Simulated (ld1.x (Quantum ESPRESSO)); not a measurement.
**Strontium: generating and testing an ultrasoft potential**

Task: generate the file, and judge it by its errors in other configurations, its logarithmic derivatives, its ghosts and its cutoff.

Method: ld1.x (Quantum ESPRESSO) 7.5, LDA (PZ), scalar-relativistic.

## (1) The atom and the settings

The settings as typed:

* element: strontium (Sr, Z = 38)
* type: ultrasoft
* frozen core: [Ar] 3d10
* valence charge: 10
* reference configuration: 4s2 4p6 4d0 5s0.5 5p0 (charge +1.5)
* partial waves: 4s (bound): rcut 1.75, rcutus 1.95 bohr; 5s (bound): rcut 1.75, rcutus 1.95 bohr; 4p (bound): rcut 2.10, rcutus 2.55 bohr; 5p (bound, empty): rcut 2.10, rcutus 2.55 bohr; 4d (bound, empty): rcut 2.55, rcutus 3.55 bohr; 4d channel at 3.3 Ry: rcut 2.55, rcutus 3.55 bohr
* local potential: all-electron potential smoothed inside 1.65 bohr (lloc = -1)
* core correction: Bessel-smoothed model core inside 0.95 bohr
* augmentation charge: PSQ, inside the norm-conserving radii

The nodes and maxima of the atom's own shells, from an earlier all-electron run, set the scale for the radii.

All-electron outer shells of the reference configuration (LDA (PZ), scalar-relativistic, ld1.x):

| shell | level (eV) | outermost node (bohr) | outermost maximum (bohr) |
| --- | --- | --- | --- |
| 3d | -138.43 | – | 0.38 |
| 4s | -50.97 | 0.59 | 1.19 |
| 4p | -32.82 | 0.61 | 1.32 |
| 5s | -11.21 | 1.63 | 3.28 |
| 4d | -10.15 | 0.65 | 1.96 |
| 5p | -7.83 | 1.90 | 4.00 |
| 4f | -2.57 | – | 6.77 |

## (2) The generation run

File Sr.in:

```
 &input
   title='Sr', zed=38., rel=1, dft='PZ', iswitch=3,
   config='[Kr] 4d0 5s0.5 5p0',
   nld=3, rlderiv=3.85, eminld=-6.0, emaxld=5.0, deld=0.02
 /
 &inputp
   pseudotype=3, tm=.true., lloc=-1, rcloc=1.65,
   nlcc=.true., new_core_ps=.true., rcore=0.95,
   which_augfun='PSQ', rmatch_augfun_nc=.true.,
   file_pseudopw='Sr.UPF', file_wfcaegen='ae.wfc', file_wfcncgen='nc.wfc', file_beta='beta', file_chi='chi', file_wfcusgen='us.wfc'
 /
6
4S  1  0   2.00   0.00  1.75  1.95  0.0
5S  2  0   0.50   0.00  1.75  1.95  0.0
4P  2  1   6.00   0.00  2.10  2.55  0.0
5P  3  1   0.00   0.00  2.10  2.55  0.0
4D  3  2   0.00   0.00  2.55  3.55  0.0
4D  3  2   0.00   3.30  2.55  3.55  0.0
 &test
   configts(1)='4s2 4p6 4d0 5s0.5 5p0'
 /
```

The run is started by

```
ld1.x < Sr.in > Sr.out
```

What the program wrote to Sr.out (without the banner and most projector matrices):

```text
     Program LD1 v.7.5
     --------------------------- All-electron run ----------------------------

     Sr
     scalar relativistic calculation

     atomic number is 38.00
     dft =PZ   lsd =0 sic =0 latt =0  beta=0.20 tr2=1.0E-14
     Exchange-correlation= PZ
                           (   1   1   0   0   0   0   0)
     mesh =1221 r(mesh) = 100.72700 a.u. xmin = -7.00 dx = 0.01250
     1 Ry =  13.60569312 eV, c = 137.03599908

     n l     nl                  e(Ry)          e(Ha)          e(eV)
     1 0     1S 1( 2.00)     -1170.3310      -585.1655    -15923.1648
     2 0     2S 1( 2.00)      -159.1525       -79.5762     -2165.3796
     2 1     2P 1( 6.00)      -141.6219       -70.8109     -1926.8639
     3 0     3S 1( 2.00)       -25.2030       -12.6015      -342.9044
     3 1     3P 1( 6.00)       -19.5467        -9.7733      -265.9458
     4 0     4S 1( 2.00)        -3.7459        -1.8729       -50.9650
     4 1     4P 1( 6.00)        -2.4122        -1.2061       -32.8198
     3 2     3D 1(10.00)       -10.1744        -5.0872      -138.4293
     4 2     4D 1( 0.00)        -0.7461        -0.3730       -10.1506
     5 0     5S 1( 0.50)        -0.8240        -0.4120       -11.2115
     5 1     5P 1( 0.00)        -0.5757        -0.2879        -7.8329

     final scf error:  7.9E-16 reached in  24 iterations

     Etot =   -6350.819175 Ry,   -3175.409587 Ha,  -86407.296773 eV

     Ekin =    6510.662435 Ry,    3255.331218 Ha,   88582.075120 eV
     Encl =  -15275.569771 Ry,   -7637.784885 Ha, -207834.714582 eV
     Eh   =    2616.003139 Ry,    1308.001570 Ha,   35592.535920 eV
     Exc  =    -201.914978 Ry,    -100.957489 Ha,   -2747.193232 eV

     normalization and overlap integrals

     s(1S/1S) =  1.000000  <r> =   0.0392  <r2> =    0.0021  r(max) =   0.0257
     s(2S/2S) =  1.000000  <r> =   0.1727  <r2> =    0.0352  r(max) =   0.1459
     s(2P/2P) =  1.000000  <r> =   0.1505  <r2> =    0.0277  r(max) =   0.1165
     s(3S/3S) =  1.000000  <r> =   0.4931  <r2> =    0.2792  r(max) =   0.4382
     s(3P/3P) =  1.000000  <r> =   0.4992  <r2> =    0.2910  r(max) =   0.4328
     s(4S/4S) =  1.000000  <r> =   1.3523  <r2> =    2.0797  r(max) =   1.1911
     s(4P/4P) =  1.000000  <r> =   1.5560  <r2> =    2.7873  r(max) =   1.3164
     s(3D/3D) =  1.000000  <r> =   0.4985  <r2> =    0.3032  r(max) =   0.3772
     s(4D/4D) =  1.000000  <r> =   2.5984  <r2> =    8.1139  r(max) =   1.9639
     s(5S/5S) =  1.000000  <r> =   3.6743  <r2> =   15.1769  r(max) =   3.2786
     s(5P/5P) =  1.000000  <r> =   4.4893  <r2> =   22.6717  r(max) =   4.0045

     ------------------------ End of All-electron run ------------------------

     --------------------- Generating US pseudopotential ---------------------

      Generating local potential from pseudized AE potential:
      Matching radius rcloc =   1.6500

      Local pseudo, rcloc= 1.669 Estimated cut-off energy=     8.55 Ry

      Computing core charge for nlcc:

       r > 0.95 : true rho core
      Core charge pseudized with two Bessel functions
      Integrated core pseudo-charge :  11.43
      Wfc-us  4S rcutus= 1.939  Estimated cut-off energy=    14.03 Ry
      Wfc-us  5S rcutus= 1.939  Estimated cut-off energy=    27.42 Ry
      Wfc-us  4P rcutus= 2.553  Estimated cut-off energy=    13.07 Ry
      Wfc-us  5P rcutus= 2.553  Estimated cut-off energy=    24.64 Ry
      Wfc-us  4D rcutus= 3.534  Estimated cut-off energy=     9.37 Ry
      Wfc-us  4D rcutus= 3.534  Estimated cut-off energy=    14.94 Ry

     Q pseudized with Bessel functions
     Expected ecutrho=     114.6413 due to l1=  0   l2=  2

     ------------------- End of pseudopotential generation -------------------

     [... the all-electron block is printed once more ...]


     Computing logarithmic derivative in   3.83314
     Computing logarithmic derivative in   3.83314
     Computing the partial wave expansion
     R is outside the sphere for l=    0 j= 0.00
     R is outside the sphere for l=    0 j= 0.00
     R is outside the sphere for l=    1 j= 0.00
     R is outside the sphere for l=    1 j= 0.00
     R is outside the sphere for l=    2 j= 0.00
     R is outside the sphere for l=    2 j= 0.00

     ---------------------- Testing the pseudopotential ----------------------

     Sr
     scalar relativistic calculation

     atomic number is 38.00   valence charge is 10.00
     dft =PZ   lsd =0 sic =0 latt =0  beta=0.20 tr2=1.0E-14
     mesh =1221 r(mesh) = 100.72700 xmin = -7.00 dx = 0.01250

     n l     nl             e AE (Ry)        e PS (Ry)    De AE-PS (Ry)
     1 0     4S   1( 2.00)       -3.74586       -3.74585       -0.00001
     2 1     4P   1( 6.00)       -2.41221       -2.41220       -0.00001
     3 2     4D   1( 0.00)       -0.74605       -0.74605       -0.00000
     2 0     5S   1( 0.50)       -0.82403       -0.82402       -0.00001
     3 1     5P   1( 0.00)       -0.57571       -0.57571       -0.00000

     eps = 9.4E-16  iter =  4

     Etot =   -6350.819175 Ry,   -3175.409587 Ha,  -86407.296773 eV
     Etotps =   -91.761609 Ry,     -45.880804 Ha,   -1248.480290 eV

     Ekin =      15.101202 Ry,       7.550601 Ha,     205.462323 eV
     Encl =    -116.822634 Ry,     -58.411317 Ha,   -1589.452903 eV
     Ehrt =      40.778758 Ry,      20.389379 Ha,     554.823265 eV
     Ecxc =     -40.323016 Ry,     -20.161508 Ha,    -548.622585 eV
     (Ecc =     -30.440339 Ry,     -15.220169 Ha,    -414.161907 eV)
     Epseu=       9.504081 Ry,       4.752041 Ha,     129.309610 eV

     ---------------------- End of pseudopotential test ----------------------
```

Run time: 1.4 s. Hardware: 1 thread, shared host. This counts the later configuration tests of the new file too.

Partial waves on a coarse radial grid (AE all-electron, PS pseudo):

| r (bohr) | 5p AE | 5p PS | 4d AE | 4d PS |
| --- | --- | --- | --- | --- |
| 0.178 | 0.0039 | 0.0420 | -0.1771 | 0.0009 |
| 0.355 | -0.1534 | 0.1549 | -0.2513 | 0.0072 |
| 0.533 | -0.0599 | 0.3070 | -0.1225 | 0.0236 |
| 0.710 | 0.0969 | 0.4536 | 0.0638 | 0.0528 |
| 0.888 | 0.2134 | 0.5558 | 0.2396 | 0.0964 |
| 1.065 | 0.2652 | 0.5869 | 0.3810 | 0.1528 |
| 1.243 | 0.2608 | 0.5417 | 0.4863 | 0.2198 |
| 1.420 | 0.2161 | 0.4348 | 0.5583 | 0.2919 |
| 1.598 | 0.1456 | 0.2916 | 0.6036 | 0.3644 |
| 1.775 | 0.0624 | 0.1424 | 0.6277 | 0.4310 |
| 1.953 | -0.0261 | 0.0069 | 0.6356 | 0.4873 |
| 2.130 | -0.1127 | -0.1041 | 0.6313 | 0.5291 |
| 2.308 | -0.1946 | -0.1938 | 0.6178 | 0.5547 |
| 2.485 | -0.2684 | -0.2684 | 0.5978 | 0.5637 |
| 2.662 | -0.3333 | -0.3333 | 0.5733 | 0.5581 |
| 2.840 | -0.3891 | -0.3891 | 0.5455 | 0.5407 |
| 3.018 | -0.4355 | -0.4355 | 0.5159 | 0.5153 |
| 3.195 | -0.4725 | -0.4725 | 0.4854 | 0.4857 |
| 3.373 | -0.5009 | -0.5009 | 0.4545 | 0.4546 |
| 3.550 | -0.5213 | -0.5213 | 0.4239 | 0.4239 |
| 3.728 | -0.5346 | -0.5346 | 0.3939 | 0.3939 |
| 3.905 | -0.5413 | -0.5413 | 0.3648 | 0.3648 |
| 4.083 | -0.5422 | -0.5422 | 0.3367 | 0.3367 |
| 4.260 | -0.5381 | -0.5381 | 0.3100 | 0.3100 |
| 4.438 | -0.5297 | -0.5297 | 0.2845 | 0.2845 |
| 4.615 | -0.5178 | -0.5178 | 0.2605 | 0.2605 |

## (3) Transferability test

File Sr.test.in:

```
 &input
   title='Sr', zed=38., rel=1, dft='PZ', iswitch=2,
   config='[Kr] 4d0 5s0.5 5p0'
 /
 &test
   file_pseudo='Sr.UPF', nconf=10,
   configts(1)='4s2 4p6 4d0 5s0.5 5p0',
   configts(2)='4s2 4p6 4d0 5s2 5p0',
   configts(3)='4s2 4p6 4d0 5s1 5p0',
   configts(4)='4s2 4p6 4d0 5s0 5p0',
   configts(5)='4s2 4p6 4d0 5s0 5p2',
   configts(6)='4s2 4p6 4d0.5 5s1.5 5p0',
   configts(7)='4s2 4p6 4d1 5s0 5p0',
   configts(8)='4s2 4p6 4d0 5s0 5p1',
   configts(9)='4s2 4p6 4d0 5s0.5 5p0', lsdts(9)=1,
   configts(10)='4s2 4p6 4d0 5s1 5p0', lsdts(10)=1
 /
```

The run is started by

```
ld1.x < Sr.test.in > Sr.test.out
```

Sr.test.out, the pseudopotential blocks:

```text
     ---------------------- Testing the pseudopotential ----------------------

     Sr
     scalar relativistic calculation

     atomic number is 38.00   valence charge is 10.00
     dft =PZ   lsd =0 sic =0 latt =0  beta=0.20 tr2=1.0E-14
     mesh =1221 r(mesh) = 100.72700 xmin = -7.00 dx = 0.01250

     n l     nl             e AE (Ry)        e PS (Ry)    De AE-PS (Ry)
     1 0     4S   1( 2.00)       -3.74586       -3.74585       -0.00001
     2 1     4P   1( 6.00)       -2.41221       -2.41220       -0.00001
     3 2     4D   1( 0.00)       -0.74605       -0.74605       -0.00000
     2 0     5S   1( 0.50)       -0.82403       -0.82402       -0.00001
     3 1     5P   1( 0.00)       -0.57571       -0.57571       -0.00000

     eps = 9.4E-16  iter =  4

     Etot =   -6350.819175 Ry,   -3175.409587 Ha,  -86407.296773 eV
     Etotps =   -91.761609 Ry,     -45.880804 Ha,   -1248.480290 eV

     Ekin =      15.101202 Ry,       7.550601 Ha,     205.462323 eV
     Encl =    -116.822634 Ry,     -58.411317 Ha,   -1589.452903 eV
     Ehrt =      40.778758 Ry,      20.389379 Ha,     554.823265 eV
     Ecxc =     -40.323016 Ry,     -20.161508 Ha,    -548.622585 eV
     (Ecc =     -30.440339 Ry,     -15.220169 Ha,    -414.161907 eV)
     Epseu=       9.504081 Ry,       4.752041 Ha,     129.309610 eV

     ---------------------- End of pseudopotential test ----------------------

     ---------------------- Testing the pseudopotential ----------------------

     Sr
     [...]
     n l     nl             e AE (Ry)        e PS (Ry)    De AE-PS (Ry)
     1 0     4S   1( 2.00)       -3.00688       -3.00911        0.00223
     2 1     4P   1( 6.00)       -1.67977       -1.68161        0.00184
     3 2     4D   1( 0.00)       -0.10328       -0.10358        0.00030
     2 0     5S   1( 2.00)       -0.26795       -0.26801        0.00006
     3 1     5P   1( 0.00)       -0.09705       -0.09731        0.00026

     eps = 4.4E-15  iter =  9

     Etot =   -6351.628563 Ry,   -3175.814281 Ha,  -86418.309059 eV
     Etotps =   -92.571116 Ry,     -46.285558 Ha,   -1259.494199 eV
     dEtot_ae =      -0.809388 Ry
     dEtot_ps =      -0.809507 Ry,   Delta E=       0.000119 Ry

     [...]
     ---------------------- End of pseudopotential test ----------------------

     ---------------------- Testing the pseudopotential ----------------------

     Sr
     [...]
     n l     nl             e AE (Ry)        e PS (Ry)    De AE-PS (Ry)
     1 0     4S   1( 2.00)       -3.47808       -3.47908        0.00100
     2 1     4P   1( 6.00)       -2.14742       -2.14826        0.00084
     3 2     4D   1( 0.00)       -0.51418       -0.51448        0.00030
     2 0     5S   1( 1.00)       -0.63115       -0.63119        0.00003
     3 1     5P   1( 0.00)       -0.40844       -0.40867        0.00023

     eps = 2.6E-16  iter =  9

     Etot =   -6351.182909 Ry,   -3175.591455 Ha,  -86412.245632 eV
     Etotps =   -92.125375 Ry,     -46.062688 Ha,   -1253.429584 eV
     dEtot_ae =      -0.363734 Ry
     dEtot_ps =      -0.363766 Ry,   Delta E=       0.000032 Ry

     [...]
     ---------------------- End of pseudopotential test ----------------------

     ---------------------- Testing the pseudopotential ----------------------

     Sr
     [...]
     n l     nl             e AE (Ry)        e PS (Ry)    De AE-PS (Ry)
     1 0     4S   1( 2.00)       -4.03178       -4.03059       -0.00119
     2 1     4P   1( 6.00)       -2.69398       -2.69296       -0.00102
     3 2     4D   1( 0.00)       -0.98484       -0.98425       -0.00058
     2 0     5S   1( 0.00)       -0.99654       -0.99655        0.00001
     3 1     5P   1( 0.00)       -0.71099       -0.71054       -0.00045

     eps = 4.5E-17  iter =  9

     Etot =   -6350.361125 Ry,   -3175.180562 Ha,  -86401.064681 eV
     Etotps =   -91.303536 Ry,     -45.651768 Ha,   -1242.247888 eV
     dEtot_ae =       0.458050 Ry
     dEtot_ps =       0.458073 Ry,   Delta E=      -0.000023 Ry

     [...]
     ---------------------- End of pseudopotential test ----------------------
```

6 tests gave no usable energy difference (4s2 4p6 4d0 5s0 5p2; 4s2 4p6 4d0.5 5s1.5 5p0; 4s2 4p6 4d1 5s0 5p0; 4s2 4p6 4d0 5s0 5p1); the test run stopped with "negative rho".

Energies count from the reference configuration 4s2 4p6 4d0 5s0.5 5p0; the error is all-electron less pseudo.

| valence configuration | charge | ΔE all-electron (eV) | error AE − PS (meV) |
| --- | --- | --- | --- |
| 4s2 4p6 4d0 5s2 5p0 | 0 | -11.012 | +1.6 |
| 4s2 4p6 4d0 5s1 5p0 | +1 | -4.949 | +0.4 |
| 4s2 4p6 4d0 5s0 5p0 | +2 | 6.232 | -0.3 |

## (4) Scattering by logarithmic derivatives

Taken from the files of the generation run. The phase is arctan(r·u′/u) with u = r·R, unwrapped, with energies in Ry. A pole is an energy at which the radial function vanishes at the test radius. The pseudo phase is shifted by a multiple of π to meet the all-electron one at the reference energy. Levels narrower than the energy grid can be missing from the poles. n/a: a narrow level or a reset projector energy made the automatic matching unsafe. Left out: p, where the overlap operator is not positive , so their phases aren't trusted. The last column is the largest difference on the grid between −1 and +1 Ry.

| channel | radius (bohr) | reference (Ry) | poles AE | poles PS | window around the reference with phases within 0.05 rad (Ry) | largest difference near zero (rad) |
| --- | --- | --- | --- | --- | --- | --- |
| s | 3.83 | -0.82 | 0.04, 4.16 | 0.03, 3.22 | n/a | n/a |
| d | 3.83 | -0.75 | -0.53, 2.12 | -0.52, 2.14 | below 0.3 | 0.171 |

Phases (rad) along the scan:

| E (Ry) | d AE | d PS | s AE | s PS |
| --- | --- | --- | --- | --- |
| -6.00 | 1.458 | 1.458 | 1.452 | 1.452 |
| -5.48 | 1.452 | 1.452 | 1.446 | 1.446 |
| -4.96 | 1.445 | 1.445 | 1.437 | 1.437 |
| -4.44 | 1.437 | 1.437 | 1.426 | 1.426 |
| -3.92 | 1.426 | 1.426 | 1.408 | 1.408 |
| -3.40 | 1.413 | 1.413 | -1.741 | -1.741 |
| -2.88 | 1.395 | 1.395 | -1.767 | -1.767 |
| -2.36 | 1.368 | 1.369 | -1.807 | -1.807 |
| -1.84 | 1.323 | 1.325 | -1.884 | -1.884 |
| -1.32 | 1.212 | 1.215 | -2.125 | -2.125 |
| -0.80 | -0.578 | -0.577 | -3.890 | -3.890 |
| -0.28 | -1.735 | -1.728 | -4.608 | -4.609 |
| 0.24 | -2.081 | -2.038 | -4.759 | -4.760 |
| 0.76 | -3.866 | -3.696 | -4.864 | -4.870 |
| 1.28 | -4.520 | -4.499 | -5.037 | -5.074 |
| 1.80 | -4.662 | -4.656 | -5.925 | -6.533 |
| 2.32 | -4.739 | -4.737 | -7.465 | -7.615 |
| 2.84 | -4.810 | -4.809 | -7.700 | -7.784 |
| 3.36 | -4.923 | -4.923 | -7.784 | -7.881 |
| 3.88 | -5.370 | -5.353 | -7.833 | -8.070 |
| 4.40 | -7.367 | -7.328 | -7.870 | -10.648 |
| 4.92 | -7.685 | -7.671 | -7.906 | -10.907 |

## (5) Plane-wave convergence, by spherical Bessel functions

A separate test, outside the generator: the pseudo-atom's Hamiltonian at the reference potential is diagonalised in spherical Bessel functions j_l(qr) that vanish at 20 bohr, with q² up to the cutoff.

No cutoffs are read. The overlap operator is not positive in p (lowest eigenvalue -0.281), so the test is not defined there. The ghost test is not conclusive.

## (6) Outcome

```
                                                quantity                                                 value
                                                 cutoffs                                        not determined
                                            bound ghosts                                        not determined
                            largest test error (AE − PS)  +1.6 meV, for 4s2 4p6 4d0 5s2 5p0 (6 tests unsolved)
largest phase difference near zero energy, channels read                                             0.171 rad
         lowest eigenvalue of the overlap (Bessel basis)                                            -0.281 (p)
               density cutoff estimated by the generator                                                115 Ry
```

What this shows: The overlap operator is not positive definite in p, so a plane-wave run would break down once the basis is large enough. By total energies transferability is very good where solved: the largest error is 1.6 meV on 11.0 eV, for 4s2 4p6 4d0 5s2 5p0. The test run broke off, so later configurations gave nothing; the verdict rests on few tests. No cutoffs are read. Ghosts could not be judged. Near zero energy the largest phase difference among the channels read is 0.17 rad, in the d channel.
